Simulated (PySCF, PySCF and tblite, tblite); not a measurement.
# C8H14Cl+: a path driven as a shift of bonds, and NMR exchange, part 2 of 2

PySCF and tblite. Atoms count from 0. The steps go on from the part before.

### 10 Shieldings, saddle of leg 1: B3LYP/pcSseg-1 in tetrahydrofuran

The job: settings as JSON, then the geometry in Å.

```
{"job": {"kind": "nmr", "xc": "B3LYP", "basis": "pcSseg-1", "solvent": "tetrahydrofuran", "pop": false}, "charge": 1, "multiplicity": 1}
C     -2.027842     0.504466    -0.459479
C     -0.885903    -0.353582     0.052317
C     -1.316747    -1.653486     0.705114
C      0.202538     0.357279     0.878623
C      0.432735     1.822320     0.493242
C      1.142750     1.327320    -0.783728
C      1.018080    -0.079636    -0.277953
C      1.948910    -1.211971    -0.463479
Cl     3.344110    -0.765677     0.602618
H     -2.749506    -0.121166    -0.979258
H     -2.525361     0.981824     0.382213
H     -1.700933     1.277091    -1.149227
H     -0.470864    -2.232208     1.065924
H     -1.948667    -1.419992     1.560412
H     -1.889755    -2.268771     0.015980
H      0.316521     0.017189     1.898865
H     -0.449285     2.440878     0.367919
H      1.113946     2.316111     1.179967
H      0.668454     1.556357    -1.736323
H      2.188965     1.622083    -0.858857
H     -0.295575    -0.652118    -0.900559
H      1.562119    -2.167088    -0.109875
H      2.321310    -1.297223    -1.484456
```

Standard output:

```text
coarse grid: 18992 points
cycle   1  E = -773.0250152657  dE =  1.293e+00  |g| = 5.284e-01  |ddm| = 4.275e+00
cycle   2  E = -772.9614193495  dE =  6.360e-02  |g| = 7.414e-01  |ddm| = 1.253e+00
cycle   3  E = -773.0941931756  dE = -1.328e-01  |g| = 9.245e-02  |ddm| = 7.175e-01
cycle   4  E = -773.0959134512  dE = -1.720e-03  |g| = 4.269e-02  |ddm| = 1.113e-01
cycle   5  E = -773.0963511925  dE = -4.377e-04  |g| = 8.065e-03  |ddm| = 3.924e-02
cycle   6  E = -773.0963646691  dE = -1.348e-05  |g| = 3.061e-03  |ddm| = 9.203e-03
cycle   7  E = -773.0963670682  dE = -2.399e-06  |g| = 5.251e-04  |ddm| = 3.681e-03
final grid: 176624 points
cycle   8  E = -773.1676623439  dE = -7.931e-05  |g| = 8.637e-03  |ddm| = 4.988e-02
cycle   9  E = -773.1676522460  dE =  1.010e-05  |g| = 1.066e-02  |ddm| = 1.678e-02
cycle  10  E = -773.1676816079  dE = -2.936e-05  |g| = 8.881e-04  |ddm| = 1.010e-02
cycle  11  E = -773.1676817682  dE = -1.603e-07  |g| = 3.114e-04  |ddm| = 1.182e-03
cycle  12  E = -773.1676817905  dE = -2.226e-08  |g| = 7.810e-05  |ddm| = 2.994e-04
cycle  13  E = -773.1676817917  dE = -1.193e-09  |g| = 3.185e-05  |ddm| = 1.037e-04
cycle  14  E = -773.1676817919  dE = -2.501e-10  |g| = 5.244e-06  |ddm| = 3.284e-05
converged SCF energy = -773.1676817919

GIAO shielding tensors (ppm)
atom      isotropic    diamagn.    paramagn.     s11        s22        s33       span
  0 C      164.779     245.523     -80.744    151.197    156.442    186.697     35.500
  1 C      150.577     259.047    -108.469     67.591    147.357    236.784    169.193
  2 C      159.722     245.080     -85.359    137.913    155.520    185.733     47.820
  3 C      127.660     253.708    -126.048     95.040    139.265    148.674     53.634
  4 C      160.040     252.890     -92.850    144.303    164.326    171.491     27.188
  5 C      147.740     250.991    -103.251    136.394    139.981    166.846     30.452
  6 C        3.175     264.770    -261.595   -119.232    -12.208    140.965    260.197
  7 C      132.033     243.640    -111.607    106.401    128.311    161.386     54.985
  8 Cl     739.240    1146.569    -407.329    538.021    617.315   1062.383    524.362
  9 H       29.834      28.871       0.963     25.033     27.757     36.712     11.679
 10 H       30.003      29.669       0.335     25.625     27.263     37.122     11.496
 11 H       30.285      30.850      -0.565     24.622     29.126     37.108     12.486
 12 H       30.859      31.110      -0.252     24.773     30.181     37.622     12.850
 13 H       29.810      29.315       0.495     25.801     27.095     36.534     10.733
 14 H       29.810      29.004       0.806     25.355     27.006     37.068     11.712
 15 H       28.426      34.831      -6.405     24.422     27.316     33.540      9.119
 16 H       29.694      31.662      -1.968     24.878     28.937     35.268     10.390
 17 H       29.169      30.366      -1.197     25.387     26.778     35.341      9.954
 18 H       28.657      30.074      -1.417     24.755     26.368     34.848     10.093
 19 H       27.914      29.407      -1.493     24.142     26.502     33.097      8.955
 20 H       31.434      36.089      -4.655     27.979     32.716     33.607      5.629
 21 H       27.291      28.751      -1.460     21.550     27.830     32.494     10.944
 22 H       26.752      27.236      -0.484     21.304     26.181     32.772     11.468
```

Wall time 53 s (1 thread of Arm Neoverse V1, shared host); peak memory 1.2 GiB.

In short: HOMO -9.39 eV, LUMO -3.55 eV.

### 11 Shieldings, end: B3LYP/pcSseg-1 in tetrahydrofuran

The job: settings as JSON, then the geometry in Å.

```
{"job": {"kind": "nmr", "xc": "B3LYP", "basis": "pcSseg-1", "solvent": "tetrahydrofuran", "pop": false}, "charge": 1, "multiplicity": 1}
C     -2.362037     0.416458     0.087471
C     -1.094140    -0.423950    -0.057126
C     -1.215447    -1.696483     0.779379
C      0.107199     0.411695     0.392844
C      0.412529     1.773164    -0.295982
C      1.918340     1.421756    -0.305693
C      1.478589     0.019973    -0.064458
C      1.905656    -1.172135    -0.807951
Cl     2.603285    -1.282981     0.850775
H     -3.224935    -0.165263    -0.222621
H     -2.508181     0.714942     1.122163
H     -2.317188     1.309919    -0.528053
H     -0.321424    -2.313522     0.730562
H     -1.401316    -1.447358     1.821321
H     -2.052726    -2.290611     0.424926
H      0.056476     0.552177     1.473843
H     -0.001861     1.824388    -1.297988
H      0.137279     2.657360     0.268301
H      2.484564     1.592644    -1.218904
H      2.444138     1.880285     0.528399
H     -0.966907    -0.686679    -1.112731
H      1.189465    -1.963162    -1.004974
H      2.674744    -1.064240    -1.566799
```

Standard output:

```text
coarse grid: 18992 points
cycle   1  E = -773.0343189697  dE =  1.307e+00  |g| = 5.271e-01  |ddm| = 4.273e+00
cycle   2  E = -772.9858289093  dE =  4.849e-02  |g| = 6.915e-01  |ddm| = 1.180e+00
cycle   3  E = -773.1059780752  dE = -1.201e-01  |g| = 6.141e-02  |ddm| = 6.677e-01
cycle   4  E = -773.1065273935  dE = -5.493e-04  |g| = 3.783e-02  |ddm| = 8.076e-02
cycle   5  E = -773.1068714908  dE = -3.441e-04  |g| = 6.978e-03  |ddm| = 3.693e-02
cycle   6  E = -773.1068814136  dE = -9.923e-06  |g| = 2.881e-03  |ddm| = 9.572e-03
final grid: 176624 points
cycle   7  E = -773.1769526621  dE = -6.820e-05  |g| = 1.075e-02  |ddm| = 4.509e-02
cycle   8  E = -773.1769199504  dE =  3.271e-05  |g| = 1.549e-02  |ddm| = 2.447e-02
cycle   9  E = -773.1769825916  dE = -6.264e-05  |g| = 1.411e-03  |ddm| = 1.563e-02
cycle  10  E = -773.1769830397  dE = -4.481e-07  |g| = 3.060e-04  |ddm| = 1.470e-03
cycle  11  E = -773.1769830605  dE = -2.073e-08  |g| = 9.810e-05  |ddm| = 3.598e-04
cycle  12  E = -773.1769830627  dE = -2.231e-09  |g| = 2.444e-05  |ddm| = 1.193e-04
cycle  13  E = -773.1769830628  dE = -1.342e-10  |g| = 5.187e-06  |ddm| = 2.517e-05
converged SCF energy = -773.1769830628

GIAO shielding tensors (ppm)
atom      isotropic    diamagn.    paramagn.     s11        s22        s33       span
  0 C      159.714     246.187     -86.473    146.114    148.974    184.053     37.939
  1 C      143.853     245.324    -101.471    133.999    142.048    155.511     21.511
  2 C      159.293     247.125     -87.833    147.168    148.733    181.977     34.809
  3 C      118.527     252.107    -133.580     74.639    124.208    156.735     82.096
  4 C      159.277     252.171     -92.894    144.974    159.446    173.411     28.437
  5 C      142.388     251.692    -109.304    112.115    138.834    176.216     64.100
  6 C       33.051     257.095    -224.044    -71.942     27.479    143.617    215.558
  7 C      111.973     252.417    -140.444     73.590    105.618    156.712     83.122
  8 Cl     862.054    1146.042    -283.987    573.844    809.499   1202.820    628.976
  9 H       30.650      29.234       1.415     26.189     28.018     37.742     11.554
 10 H       31.059      30.625       0.434     27.656     28.887     36.634      8.978
 11 H       30.588      30.847      -0.259     25.380     29.874     36.508     11.128
 12 H       30.970      31.656      -0.687     24.984     32.152     35.774     10.790
 13 H       31.031      30.897       0.133     28.314     28.498     36.280      7.966
 14 H       30.565      29.623       0.942     26.242     27.712     37.740     11.497
 15 H       27.924      33.556      -5.632     26.511     28.256     29.004      2.494
 16 H       29.910      32.786      -2.876     26.524     28.329     34.876      8.352
 17 H       28.844      30.570      -1.726     24.875     26.409     35.248     10.373
 18 H       28.754      29.620      -0.866     24.364     26.321     35.577     11.213
 19 H       27.777      29.004      -1.227     24.277     26.081     32.974      8.697
 20 H       30.058      34.127      -4.069     27.170     30.038     32.966      5.797
 21 H       26.165      30.013      -3.848     22.253     25.457     30.785      8.532
 22 H       26.454      28.078      -1.624     22.651     23.507     33.204     10.554
```

Wall time 55 s (1 thread of Arm Neoverse V1, shared host); peak memory 1.2 GiB.

This run: HOMO -9.48 eV, LUMO -2.97 eV.

### 12 Kinetics and line shapes

The job: settings as JSON, then the geometry in Å.

```
{"job": {"smiles": "C[C+](C)[C@@H]1CC[C@H]1CCl", "charge": 1, "mult": 1, "motion": "shift", "what": "hydride transfer across a cation", "atoms": [20, 6, 1], "drives": [{"terms": [["d", [20, 6], 1], ["d", [20, 1], -1]], "neg": true, "n": 14}], "study": "path", "level": {"kind": "nmr", "xc": "B3LYP", "basis": "pcSseg-1", "solvent": "tetrahydrofuran"}, "fields": [60, 300, 400], "first": 1, "seed": 404, "kind": "path"}, "charge": 1, "multiplicity": 1}
C     -2.424874     0.606911     0.546050
C     -1.272417    -0.271951     0.359162
C     -1.489483    -1.713500     0.264760
C      0.037660     0.284891     0.275211
C      0.312959     1.738443    -0.133737
C      1.535582     1.248770    -0.926967
C      1.132011    -0.221763    -0.711837
C      2.185562    -1.132576    -0.109365
Cl     2.557666    -0.631054     1.577759
H     -3.308175     0.076613     0.892409
H     -2.191478     1.443841     1.204166
H     -2.669318     1.061341    -0.421147
H     -0.594985    -2.267204    -0.002304
H     -1.861826    -2.084608     1.224327
H     -2.292174    -1.930094    -0.443822
H      0.536566     0.093844     1.262449
H     -0.467486     2.162032    -0.761503
H      0.530593     2.431213     0.674096
H      1.568073     1.565716    -1.965002
H      2.477456     1.495184    -0.446015
H      0.717449    -0.687347    -1.606559
H      1.861981    -2.172285    -0.064630
H      3.113903    -1.069434    -0.677422
```

Standard output:

```text
stationary points (kcal/mol above the start)
  n  kind          group   xTB      DFT    lowest mode
  0  minimum      C1       0.00     0.00      50.1
  1  saddle       C1      21.85    23.42    -393.2
  2  minimum      C1      10.96    18.05      77.8

GFN2-xTB energies: T/K, barrier G, reaction G (kcal/mol), k forward, k back (1/s)
 150.00    22.09    13.10   2.03e-20      0.249
 200.00    22.23    13.19   2.12e-12        544
 250.00    22.37    13.25   1.45e-07   5.61e+04
 298.15    22.50    13.31   0.000199   1.14e+06
 350.00    22.65    13.36     0.0528   1.16e+07
 400.00    22.78    13.40       2.97   6.23e+07
 500.00    23.07    13.47        862   6.63e+08

B3LYP/pcSseg-1 + D3(BJ), IEF-PCM tetrahydrofuran energies: T/K, barrier G, reaction G (kcal/mol), k forward, k back (1/s)
 150.00    23.67    20.20   1.03e-22   2.75e+07
 200.00    23.80    20.28   4.06e-14   5.86e+08
 250.00    23.94    20.35   6.12e-09   3.76e+09
 298.15    24.08    20.40    1.4e-05   1.27e+10
 350.00    24.22    20.45     0.0055   3.25e+10
 400.00    24.36    20.50       0.41   6.47e+10
 500.00    24.64    20.56        177   1.72e+11
```

Barriers by level (kcal/mol; entropies in cal/(mol K)). Zero-point and thermal terms come from xTB in every row. ΔG‡ leaves symmetry out; the rate counts one path; effective ΔG‡, where given, is the barrier that would give that rate by Eyring's equation alone:

```
                                           level    ΔE‡  with zero-point    ΔH‡   ΔS‡  ΔG‡ (298 K)  ΔE of reaction  k at 298 K (1/s)  effective ΔG‡
                                        GFN2-xTB  21.85            21.77  21.27  -4.1        22.50           10.96            0.0002          22.50
B3LYP/pcSseg-1 + D3(BJ), IEF-PCM tetrahydrofuran  23.42            23.35  22.84  -4.1        24.08           18.05           1.4e-05          24.08
```

Sites that the driver pairs across this motion, and where their lines would merge (no couplings; faster rotations or exchange between molecules can average them sooner):

```
 nucleus        sites: shielding (ppm)  proton frequency (MHz)  spread (Hz)  coalescence (K)  lines at 298 K
$^{13}$C   C1: -153.8; C1 (end): 143.9                     400        29948        not given               –
$^{13}$C     C6: 117.7; C6 (end): 33.1                     400         8515        not given               –
$^{13}$C    C0: 136.7; C0 (end): 159.7                     400         2316        not given               –
$^{13}$C    C2: 139.0; C2 (end): 159.3                     400         2038        not given               –
$^{13}$C    C5: 157.9; C5 (end): 142.4                     400         1560        not given               –
$^{13}$C    C3: 103.5; C3 (end): 118.5                     400         1508        not given               –
 $^{1}$H  H15: 24.79; H15 (end): 27.92                     400         1255        not given               –
$^{13}$C    C4: 147.4; C4 (end): 159.3                     400         1200        not given               –
```

A dash: the driver gave no coalescence for this row (it judged the minor form too scarce).

Rows that set an atom against itself at the end compare its shielding in the two forms.

### 13 Summary of results

This closing draws on all 2 parts.

| quantity | value |
| --- | --- |
| barrier (B3LYP/pcSseg-1 + D3(BJ), IEF-PCM tetrahydrofuran) | ΔE‡ 23.4, ΔG‡(298 K) 24.1 kcal/mol |
| barrier (GFN2-xTB) | ΔE‡ 21.9 kcal/mol |
| rate at 298 K | 1.4e-05 s⁻¹ |
| end of the path | 18.1 kcal/mol from the start |

What this shows: The barrier is 23.4 kcal/mol at the DFT level (xTB: 21.9); with thermal terms and the count of paths the DFT value gives a rate of 1.4e-05 s⁻¹ at 298 K. An error of 1.4 kcal/mol changes that rate tenfold.
